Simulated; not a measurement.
# Pt (sc type): how the settings move a relaxation

Question: which choices in the input matter for Pt (sc type)?

Computed with an electronic-structure code (reference: DFT, LDA, PAW with the program's default frozen-core files, scalar-relativistic, unless a step's input says otherwise).

1 further run of the same task is left out (it didn't finish). Runs told in other sessions of the task aren't counted.

### Step 1. The structure to begin with

Symmetry: Pm-3m, No. 221, cubic system. Conventional cell: a = 2.517 Å, b = 2.517 Å, c = 2.517 Å, α = 90.00°, β = 90.00°, γ = 90.00°. Pt (site symmetry m-3m) has 6 Pt at 2.52 Å in its first shell of neighbours.

Structure file:

```
CELL_PARAMETERS angstrom
2.51736 0.00000 0.00000
0.00000 2.51736 0.00000
0.00000 0.00000 2.51736
ATOMIC_POSITIONS crystal
Pt 0.00000 0.00000 0.00000
```

### Step 2. Baseline

Contents of input.yaml:

```yaml
crystal:
  lattice:
    - [2.5173555025, 0.0, 0.0]
    - [0.0, 2.5173555025, 0.0]
    - [0.0, 0.0, 2.5173555025]
  atoms:
    - { symbol: Pt, position: [0.0, 0.0, 0.0] }
kpoints:
  mp_grid: { grid: [17, 17, 17] }
scf:
  occupations: { method: fermi_dirac, width: 0.1 }
hamiltonian:
  xc: lda
  pseudopotentials: { kind: paw }
output:
  forces: true
  stress: true
  write_density: true
  write_potential: true
  elf: true
  volumetric_format: npy
relax:
  f_tol: 0.005
  max_steps: 40
  cell: {}
```

Command:

```
dft run input.yaml --threads 1 --pin off --max-ram 2048MiB --backend cpu --events-out ev --progress --plain --runs-dir out
```

From the output:

```text
[...]
Basis set: ecut = 420 eV, 305 PW (Γ)
[...]
k-points: 165 of 4913
[...]
SCF iter   1: F=—  HF=-12244.419591 eV  |F-HF|=—  |Δ(HF+E_count)|=         —  Δρ=8.47e-3  dr2=8.61e-3  ethr=1.77e-3  ⟨swp⟩=5.0  Hψ=12056  notcnv=0
preconditioner: auto → none  [metal: Δε(μ)=0.012 eV  Ē_g=14.171 eV  σ=0.100 eV  W_gap=0.03  n_scr=6 (ndim 8)  ℏωp=29.4 eV  f_vac=0.000  D(μ)=1.18/eV (n_scr^D=18)  sad-step TF]
SCF iter   2: F=—  HF=-12244.417176 eV  |F-HF|=—  |Δ(HF+E_count)|=   2.41e-3  Δρ=3.99e-3  dr2=1.78e-3  ethr=4.78e-5  ⟨swp⟩=1.2  Hψ=3567  notcnv=0
[...]
relax step   1: F+E_penalty+E_count = -12244.41659999 eV  Δ(F+E_penalty+E_count) = +0.000e0 eV  max|allowed force component| = 0.000e0 eV/Å  Δτ_max = 0.0000 Å  P = +17.122 GPa  Ω = 15.953 Å³  (6 SCF iters, dr2 threshold 1.00e-7 eV, accepted)
[...]
Basis set: ecut = 420 eV, 365 PW (Γ)
[...]
relax step   2: F+E_penalty+E_count = -12244.42521855 eV  Δ(F+E_penalty+E_count) = -8.619e-3 eV  max|allowed force component| = 0.000e0 eV/Å  Δτ_max = 0.0000 Å  P = -12.012 GPa  Ω = 18.035 Å³  energy of the carried Pulay correction = -5.965e-4 eV  (6 SCF iters
[...]
Basis set: ecut = 420 eV, 341 PW (Γ)
[...]
relax step   3: F+E_penalty+E_count = -12244.46685758 eV  Δ(F+E_penalty+E_count) = -4.164e-2 eV  max|allowed force component| = 0.000e0 eV/Å  Δτ_max = 0.0000 Å  P = -1.812 GPa  Ω = 17.114 Å³  energy of the carried Pulay correction = -3.419e-4 eV  (5 SCF iters,
[...]
relax step   4: F+E_penalty+E_count = -12244.46766587 eV  Δ(F+E_penalty+E_count) = -8.083e-4 eV  max|allowed force component| = 0.000e0 eV/Å  Δτ_max = 0.0000 Å  P = -0.045 GPa  Ω = 16.982 Å³  energy of the carried Pulay correction = -3.043e-4 eV  (4 SCF iters,
[...]
relax step   5: F+E_penalty+E_count = -12244.46792137 eV  Δ(F+E_penalty+E_count) = -2.555e-4 eV  max|allowed force component| = 0.000e0 eV/Å  Δτ_max = 0.0000 Å  P = -0.056 GPa  Ω = 16.982 Å³  stress off target by 5.61e-2 GPa  SCF on the basis re-selected at th
[...]
relax step   6: F+E_penalty+E_count = -12244.46792317 eV  Δ(F+E_penalty+E_count) = -1.806e-6 eV  max|allowed force component| = 0.000e0 eV/Å  Δτ_max = 0.0000 Å  P = +0.001 GPa  Ω = 16.978 Å³  energy of the carried Pulay correction = +1.091e-6 eV  (2 SCF iters,
[...]
SCF iter   3: F=—  HF=-12244.467922 eV  |F-HF|=—  |Δ(HF+E_count)|=  2.91e-11  Δρ=1.32e-6  dr2=1.60e-10  ethr=3.39e-12  ⟨swp⟩=2.1  Hψ=2819  notcnv=0
SCF iter   4: F=-12244.467922 eV  HF=-12244.467922 eV  |F-HF|=3.64e-12  |Δ(HF+E_count)|=  2.55e-11  Δρ=1.20e-7  dr2=1.14e-12  ethr=1.00e-12  ⟨swp⟩=3.7  Hψ=9907  notcnv=0
[...]
relax step   7: F+E_penalty+E_count = -12244.46792223 eV  Δ(F+E_penalty+E_count) = +9.481e-7 eV  max|allowed force component| = 0.000e0 eV/Å  Δτ_max = 0.0000 Å  P = +0.001 GPa  Ω = 16.978 Å³  stress off target by 9.86e-4 GPa  SCF on the basis re-selected at th
[...]
SCF converged after 4 iterations
Free energy (F): -12244.467922 eV
[...]
E sigma→0 (E₀):  -12244.446259 eV
[...]
Fermi energy:    19.589645 eV
[...]
  P = ⅓ Tr σ = 0.0010 GPa (0.010 kbar)
[...]
--- Relaxed structure (5 steps of the walk, 5 accepted, 2 SCFs on fresh bases) ---
[...]
```

Wall time 16 s (1 thread of Arm Neoverse V1, shared host); peak memory 0.3 GiB.

### Step 3. Changing settings: f_tol 0.1, max_displacement 0.5

input.yaml: that of step 2 with these lines changed.

```diff
@@ -22,4 +22,5 @@
 relax:
-  f_tol: 0.005
+  f_tol: 0.1
   max_steps: 40
   cell: {}
+  max_displacement: 0.5
```

Command:

```
dft run input.yaml --threads 1 --pin off --max-ram 2048MiB --backend cpu --events-out ev --progress --plain --runs-dir out
```

The log of the run:

```text
Engine: dft
Pseudopotentials: kind: paw
Pseudopotential: Pt, paw, valence charge 18, recommended cutoff 420 eV (normal)
Functional definition: SPW92
  exchange = slater_x
  correlation = pw_c
Crystal: 1 atoms, lattice volume = 15.953 Å³
Basis set: ecut = 420 eV, 305 PW (Γ)
Bands: 13, of which v1, the nominal top of the filled ones, is band 9 counted from 1 (8 counted from 0)
Symmetry: 48 space group operations
Space group: Pm-3m (ITA 221), of the structure as read, at distance tolerance 2.5e-5 Å
k-points: 165 of 4913
Non-local potential: Pt, projectors of the file, l = 0: 3, l = 1: 2, l = 2: 2, l = 3: 1
PAW form: soft (Blöchl's): semilocal exchange-correlation on the pseudo side does not see the compensation charge
PAW frozen core: Pt, regenerated for the run's functional, and the local potential with it (the file was generated under x = pbe(κ = 0.804, μ = 0.2195149727645171), c = pbe(β = 0.06672455060314922))
PAW one-centre angular grid: Pt, 590 points (default); XC on 64 Gauss nodes
Initial density: superposition of atomic densities (neutral atoms: chi_scale 0, normalization atom), corrected by the library's trained network
Initial wavefunctions: pseudopotential atomic-orbital guess
Functional: x = slater, c = lda
SCF iter   1: F=—  HF=-12244.419591 eV  |F-HF|=—  |Δ(HF+E_count)|=         —  Δρ=8.47e-3  dr2=8.61e-3  ethr=1.77e-3  ⟨swp⟩=5.0  Hψ=12056  notcnv=0
preconditioner: auto → none  [metal: Δε(μ)=0.012 eV  Ē_g=14.171 eV  σ=0.100 eV  W_gap=0.03  n_scr=6 (ndim 8)  ℏωp=29.4 eV  f_vac=0.000  D(μ)=1.18/eV (n_scr^D=18)  sad-step TF]
SCF iter   2: F=—  HF=-12244.417176 eV  |F-HF|=—  |Δ(HF+E_count)|=   2.41e-3  Δρ=3.99e-3  dr2=1.78e-3  ethr=4.78e-5  ⟨swp⟩=1.2  Hψ=3567  notcnv=0
SCF iter   3: F=—  HF=-12244.416601 eV  |F-HF|=—  |Δ(HF+E_count)|=   5.75e-4  Δρ=4.01e-4  dr2=1.98e-5  ethr=9.88e-6  ⟨swp⟩=2.4  Hψ=2884  notcnv=0
SCF iter   4: F=—  HF=-12244.416600 eV  |F-HF|=—  |Δ(HF+E_count)|=   7.65e-7  Δρ=8.08e-5  dr2=8.74e-7  ethr=1.10e-7  ⟨swp⟩=2.4  Hψ=3264  notcnv=0
iter 5 did not close the SCF: its close was put off for the readings that it lacked (scf_convergence_deferred on its scf_iter line)
SCF iter   5: F=-12244.416600 eV  HF=-12244.416600 eV  |F-HF|=2.55e-10  |Δ(HF+E_count)|=   1.36e-8  Δρ=6.17e-6  dr2=1.39e-9  ethr=4.86e-9  ⟨swp⟩=2.6  Hψ=3448  notcnv=0
SCF iter   6: F=-12244.416600 eV  HF=-12244.416600 eV  |F-HF|=9.09e-12  |Δ(HF+E_count)|=  5.38e-10  Δρ=5.00e-7  dr2=2.20e-11  ethr=7.73e-12  ⟨swp⟩=4.5  Hψ=10285  notcnv=0
SCF 1 converged in 6 iterations: F = -12244.416600 eV  dr2 = 2.20e-11
relax step   1: F+E_penalty+E_count = -12244.41659999 eV  Δ(F+E_penalty+E_count) = +0.000e0 eV  max|allowed force component| = 0.000e0 eV/Å  Δτ_max = 0.0000 Å  P = +17.122 GPa  Ω = 15.953 Å³  (6 SCF iters, dr2 threshold 1.00e-7 eV, accepted)
Crystal: 1 atoms, lattice volume = 18.035 Å³
Basis set: ecut = 420 eV, 365 PW (Γ)
Initial density: handed on by an earlier stage of this run
Initial wavefunctions: those handed on with the density
iter 1 solved again at ethr=3.50e-5 eV; its pass at ethr=3.10e-3 eV (dr2=6.30e-3 eV) is discarded
SCF iter   1: F=—  HF=-12244.426602 eV  |F-HF|=—  |Δ(HF+E_count)|=         —  Δρ=8.20e-3  dr2=6.37e-3  ethr=3.50e-5  ⟨swp⟩=1.0  Hψ=14837  notcnv=0
preconditioner: auto → none  [metal: Δε(μ)=0.017 eV  Ē_g=12.996 eV  σ=0.100 eV  W_gap=0.04  n_scr=6 (ndim 8)  ℏωp=27.7 eV  f_vac=0.000  D(μ)=1.48/eV (n_scr^D=18)]
SCF iter   2: F=—  HF=-12244.425322 eV  |F-HF|=—  |Δ(HF+E_count)|=   1.28e-3  Δρ=4.02e-3  dr2=9.98e-4  ethr=3.50e-5  ⟨swp⟩=2.4  Hψ=2886  notcnv=0
SCF iter   3: F=—  HF=-12244.425222 eV  |F-HF|=—  |Δ(HF+E_count)|=   1.00e-4  Δρ=1.42e-3  dr2=1.51e-4  ethr=5.54e-6  ⟨swp⟩=2.9  Hψ=3741  notcnv=0
SCF iter   4: F=—  HF=-12244.425214 eV  |F-HF|=—  |Δ(HF+E_count)|=   7.01e-6  Δρ=1.24e-4  dr2=1.13e-6  ethr=8.40e-7  ⟨swp⟩=2.0  Hψ=2755  notcnv=0
SCF iter   5: F=—  HF=-12244.425219 eV  |F-HF|=—  |Δ(HF+E_count)|=   4.05e-6  Δρ=1.17e-5  dr2=7.01e-9  ethr=5.56e-10  ⟨swp⟩=7.0  Hψ=11364  notcnv=0
SCF iter   6: F=-12244.425219 eV  HF=-12244.425219 eV  |F-HF|=1.46e-11  |Δ(HF+E_count)|=   3.72e-9  Δρ=1.53e-6  dr2=1.14e-10  ethr=3.89e-11  ⟨swp⟩=4.2  Hψ=10356  notcnv=0
SCF 2 converged in 6 iterations: F = -12244.425219 eV  dr2 = 1.14e-10
relax step   2: F+E_penalty+E_count = -12244.42521855 eV  Δ(F+E_penalty+E_count) = -8.619e-3 eV  max|allowed force component| = 0.000e0 eV/Å  Δτ_max = 0.0000 Å  P = -12.012 GPa  Ω = 18.035 Å³  energy of the carried Pulay correction = -5.965e-4 eV  (6 SCF iters, dr2 threshold 1.00e-7 eV, accepted)
Crystal: 1 atoms, lattice volume = 17.114 Å³
Basis set: ecut = 420 eV, 341 PW (Γ)
iter 1 solved again at ethr=8.01e-6 eV; its pass at ethr=3.10e-3 eV (dr2=1.44e-3 eV) is discarded
SCF iter   1: F=—  HF=-12244.467213 eV  |F-HF|=—  |Δ(HF+E_count)|=         —  Δρ=3.68e-3  dr2=1.39e-3  ethr=8.01e-6  ⟨swp⟩=1.0  Hψ=14695  notcnv=0
preconditioner: auto → none  [metal: Δε(μ)=0.006 eV  Ē_g=13.476 eV  σ=0.100 eV  W_gap=0.01  n_scr=6 (ndim 8)  ℏωp=28.4 eV  f_vac=0.000  D(μ)=1.34/eV (n_scr^D=18)]
SCF iter   2: F=—  HF=-12244.466885 eV  |F-HF|=—  |Δ(HF+E_count)|=   3.28e-4  Δρ=1.75e-3  dr2=1.86e-4  ethr=7.73e-6  ⟨swp⟩=2.0  Hψ=2834  notcnv=0
SCF iter   3: F=—  HF=-12244.466856 eV  |F-HF|=—  |Δ(HF+E_count)|=   2.94e-5  Δρ=6.71e-4  dr2=2.65e-5  ethr=1.03e-6  ⟨swp⟩=2.9  Hψ=3718  notcnv=0
SCF iter   4: F=—  HF=-12244.466857 eV  |F-HF|=—  |Δ(HF+E_count)|=   1.92e-6  Δρ=5.13e-5  dr2=1.85e-7  ethr=1.47e-7  ⟨swp⟩=1.9  Hψ=2812  notcnv=0
SCF iter   5: F=-12244.466858 eV  HF=-12244.466858 eV  |F-HF|=1.90e-9  |Δ(HF+E_count)|=   1.14e-7  Δρ=7.15e-6  dr2=2.54e-9  ethr=5.56e-10  ⟨swp⟩=7.0  Hψ=11020  notcnv=0
SCF 3 converged in 5 iterations: F = -12244.466858 eV  dr2 = 2.54e-9
relax step   3: F+E_penalty+E_count = -12244.46685758 eV  Δ(F+E_penalty+E_count) = -4.164e-2 eV  max|allowed force component| = 0.000e0 eV/Å  Δτ_max = 0.0000 Å  P = -1.812 GPa  Ω = 17.114 Å³  energy of the carried Pulay correction = -3.419e-4 eV  (5 SCF iters, dr2 threshold 1.00e-7 eV, accepted)
Crystal: 1 atoms, lattice volume = 16.977 Å³
iter 1 solved again at ethr=1.26e-7 eV; its pass at ethr=3.10e-3 eV (dr2=2.26e-5 eV) is discarded
SCF iter   1: F=—  HF=-12244.467674 eV  |F-HF|=—  |Δ(HF+E_count)|=         —  Δρ=5.38e-4  dr2=2.64e-5  ethr=1.26e-7  ⟨swp⟩=2.0  Hψ=14131  notcnv=0
preconditioner: auto → none  [metal: Δε(μ)=0.017 eV  Ē_g=13.580 eV  σ=0.100 eV  W_gap=0.04  n_scr=6 (ndim 8)  ℏωp=28.5 eV  f_vac=0.000  D(μ)=1.33/eV (n_scr^D=18)]
SCF iter   2: F=—  HF=-12244.467668 eV  |F-HF|=—  |Δ(HF+E_count)|=   5.64e-6  Δρ=2.63e-4  dr2=3.94e-6  ethr=1.26e-7  ⟨swp⟩=2.0  Hψ=2866  notcnv=0
SCF iter   3: F=—  HF=-12244.467668 eV  |F-HF|=—  |Δ(HF+E_count)|=   4.18e-7  Δρ=9.66e-5  dr2=5.66e-7  ethr=2.19e-8  ⟨swp⟩=2.6  Hψ=3617  notcnv=0
SCF iter   4: F=-12244.467668 eV  HF=-12244.467668 eV  |F-HF|=1.09e-9  |Δ(HF+E_count)|=   1.39e-8  Δρ=7.38e-6  dr2=3.77e-9  ethr=5.56e-10  ⟨swp⟩=7.3  Hψ=11210  notcnv=0
SCF 4 converged in 4 iterations: F = -12244.467668 eV  dr2 = 3.77e-9
relax step   4: F+E_penalty+E_count = -12244.46766762 eV  Δ(F+E_penalty+E_count) = -8.100e-4 eV  max|allowed force component| = 0.000e0 eV/Å  Δτ_max = 0.0000 Å  P = +0.021 GPa  Ω = 16.977 Å³  energy of the carried Pulay correction = -3.029e-4 eV  (4 SCF iters, dr2 threshold 1.00e-7 eV, accepted)
Initial wavefunctions: pseudopotential atomic-orbital guess (no wavefunctions were taken with the density)
iter 1 solved again at ethr=6.43e-9 eV; its pass at ethr=3.10e-3 eV (dr2=1.16e-6 eV) is discarded
SCF iter   1: F=—  HF=-12244.467922 eV  |F-HF|=—  |Δ(HF+E_count)|=         —  Δρ=1.17e-4  dr2=2.31e-7  ethr=6.43e-9  ⟨swp⟩=3.0  Hψ=17745  notcnv=0
preconditioner: auto → none  [metal: Δε(μ)=0.018 eV  Ē_g=13.582 eV  σ=0.100 eV  W_gap=0.05  n_scr=6 (ndim 8)  ℏωp=28.5 eV  f_vac=0.000  D(μ)=1.33/eV (n_scr^D=18)]
SCF iter   2: F=—  HF=-12244.467922 eV  |F-HF|=—  |Δ(HF+E_count)|=   3.18e-7  Δρ=5.58e-5  dr2=4.63e-8  ethr=1.28e-9  ⟨swp⟩=2.0  Hψ=3596  notcnv=0
SCF iter   3: F=—  HF=-12244.467922 eV  |F-HF|=—  |Δ(HF+E_count)|=   1.18e-7  Δρ=9.18e-6  dr2=7.87e-9  ethr=2.57e-10  ⟨swp⟩=2.1  Hψ=3600  notcnv=0
SCF iter   4: F=—  HF=-12244.467922 eV  |F-HF|=—  |Δ(HF+E_count)|=  2.51e-10  Δρ=2.71e-6  dr2=1.38e-10  ethr=4.37e-11  ⟨swp⟩=2.3  Hψ=3172  notcnv=0
SCF iter   5: F=-12244.467922 eV  HF=-12244.467922 eV  |F-HF|=7.28e-12  |Δ(HF+E_count)|=  3.57e-10  Δρ=1.49e-7  dr2=4.59e-13  ethr=1.00e-12  ⟨swp⟩=3.7  Hψ=9179  notcnv=0
SCF 5 converged in 5 iterations: F = -12244.467922 eV  dr2 = 4.59e-13
relax step   5: F+E_penalty+E_count = -12244.46792237 eV  Δ(F+E_penalty+E_count) = -2.548e-4 eV  max|allowed force component| = 0.000e0 eV/Å  Δτ_max = 0.0000 Å  P = +0.010 GPa  Ω = 16.977 Å³  stress off target by 9.94e-3 GPa  SCF on the basis re-selected at this cell (its energy is not comparable with the rows above)  (5 SCF iters)
basis re-selected at this cell: Δ(F+E_penalty+E_count) = -2.548e-4 eV, ΔP = -0.011 GPa vs the last step (what re-selecting the basis moved, of the pressure what is left beyond the Pulay correction that the steps carried, after the strain that the cell walked since its last selection, with what the two solves' SCF thresholds leave and, on support functions, any second-order correction that the steps lacked; it is no measure of the basis error at this ecutwfc). This SCF's stress stands 9.94e-3 GPa from its target on what of the cell is left free (relax.cell.stress_tol is 5.00e-2 GPa) and its largest allowed force component is 0.00e0 eV/Å (relax.f_tol is 1.00e-1 eV/Å): within both
SCF converged after 5 iterations
Free energy (F): -12244.467922 eV
Harris-Foulkes:  -12244.467922 eV  (|F-HF|=7.28e-12)
Internal energy: -12244.424598 eV  (E = F + TS)
E sigma→0 (E₀):  -12244.446260 eV
Entropy (-TS):   -0.043324 eV (-43.324 meV/atom)
Fermi energy:    19.590701 eV
--- Per-component energies (eV) ---
  E_band       = -192.046005
  E_kinetic    = 639.335000
  E_local      = -1715.694480  (includes V_loc(G=0)·N_el)
  E_nonlocal   = 207.356398
  E_hartree    = 637.879881
  E_xc         = -260.314641
  E_vxc        = -302.622677  (∫ρ·V_xc dr)
  E_paw        = -9178.212440  (= ΣΔE_a)
  E_vpaw       = -296.180165  (= ΣTr[D̂ρ^β])
  E_aug_tail   = 0.000171  (compensation charges beyond the density's cutoff)
  E_ewald      = -2575.238357
  E_core_change = 0.463869  (= ΣΔE_core)
  E_smearing   = -0.043324  (= −TS)
  E_closure    = 0.000000  (closes the sum)
  Σ components = -12244.467922   (vs F -12244.467922, Δ=0.00e0)
--- Forces (eV/Å), atoms counted from 1 ---
  atom   1  Pt     0.00000000     0.00000000     0.00000000
  max |Σ_I F_I| component: 6.57e-32 eV/Å
--- Stress (GPa, compression-positive) ---
        0.009937       0.000000       0.000000
        0.000000       0.009937       0.000000
        0.000000       0.000000       0.009937
  P = ⅓ Tr σ = 0.0099 GPa (0.099 kbar)
--- Band table (eV; the first three rows and the last of 165) ---
  k-point 0: bands = ["-78.8034", "-32.6549", "-32.6549", "-32.6549", "10.5635", "13.3969", "13.3969", "19.9633", "19.9633", "19.9633", "35.0364", "35.0364", "35.0364"]
  k-point 1: bands = ["-78.8023", "-32.6743", "-32.6533", "-32.6533", "10.6680", "13.4167", "13.4923", "19.8624", "19.8624", "19.9711", "34.3176", "35.2244", "35.2244"]
  k-point 2: bands = ["-78.7991", "-32.7300", "-32.6488", "-32.6488", "10.9626", "13.4740", "13.7861", "19.5842", "19.5842", "19.9934", "32.7673", "35.7584", "35.7584"]
  k-point 164: bands = ["-78.7078", "-33.0914", "-33.0910", "-33.0910", "14.3095", "14.3449", "14.3449", "21.7172", "21.7172", "29.3368", "29.5137", "30.0914", "30.0914"]
--- Relaxed structure (4 steps of the walk, 4 accepted, 1 SCFs on fresh bases) ---
  F+E_penalty+E_count = -12244.46792237 eV   max|allowed force component| = 0.000e0 eV/Å   (the final SCF, on the basis selected at the relaxed cell)
  cell:  # Å, volume = 16.9771 Å³
    - [2.5701250483559397, 1.1234591342258874e-34, 2.246918268451775e-34]
    - [1.1234591342258874e-34, 2.57012504835594, -2.5679065925163143e-34]
    - [2.246918268451775e-34, -2.5679065925163143e-34, 2.57012504835594]
  atoms:
    - { symbol: Pt, position: [0.0, 0.0, 0.0] }
```

It took 12 s on 1 thread of Arm Neoverse V1, shared host; peak memory 0.3 GiB.

Same state: the changed convergence setting and walk settings leaves the energy within 0.5 meV/atom.

### Step 4. Side by side

```tsv
run	ending	energy change	pressure (GPa)	gap (eV)	force (eV/Å)	cycles	time
reference	converged	0	0.0	0.00	0.00	32	16 s
1: f_tol 0.1, max_displacement 0.5	converged	0.0 meV/atom	0.0	0.00	0.00	26	12 s
```

What this shows: With the changed convergence setting and walk settings the energy agrees within 0.5 meV/atom.
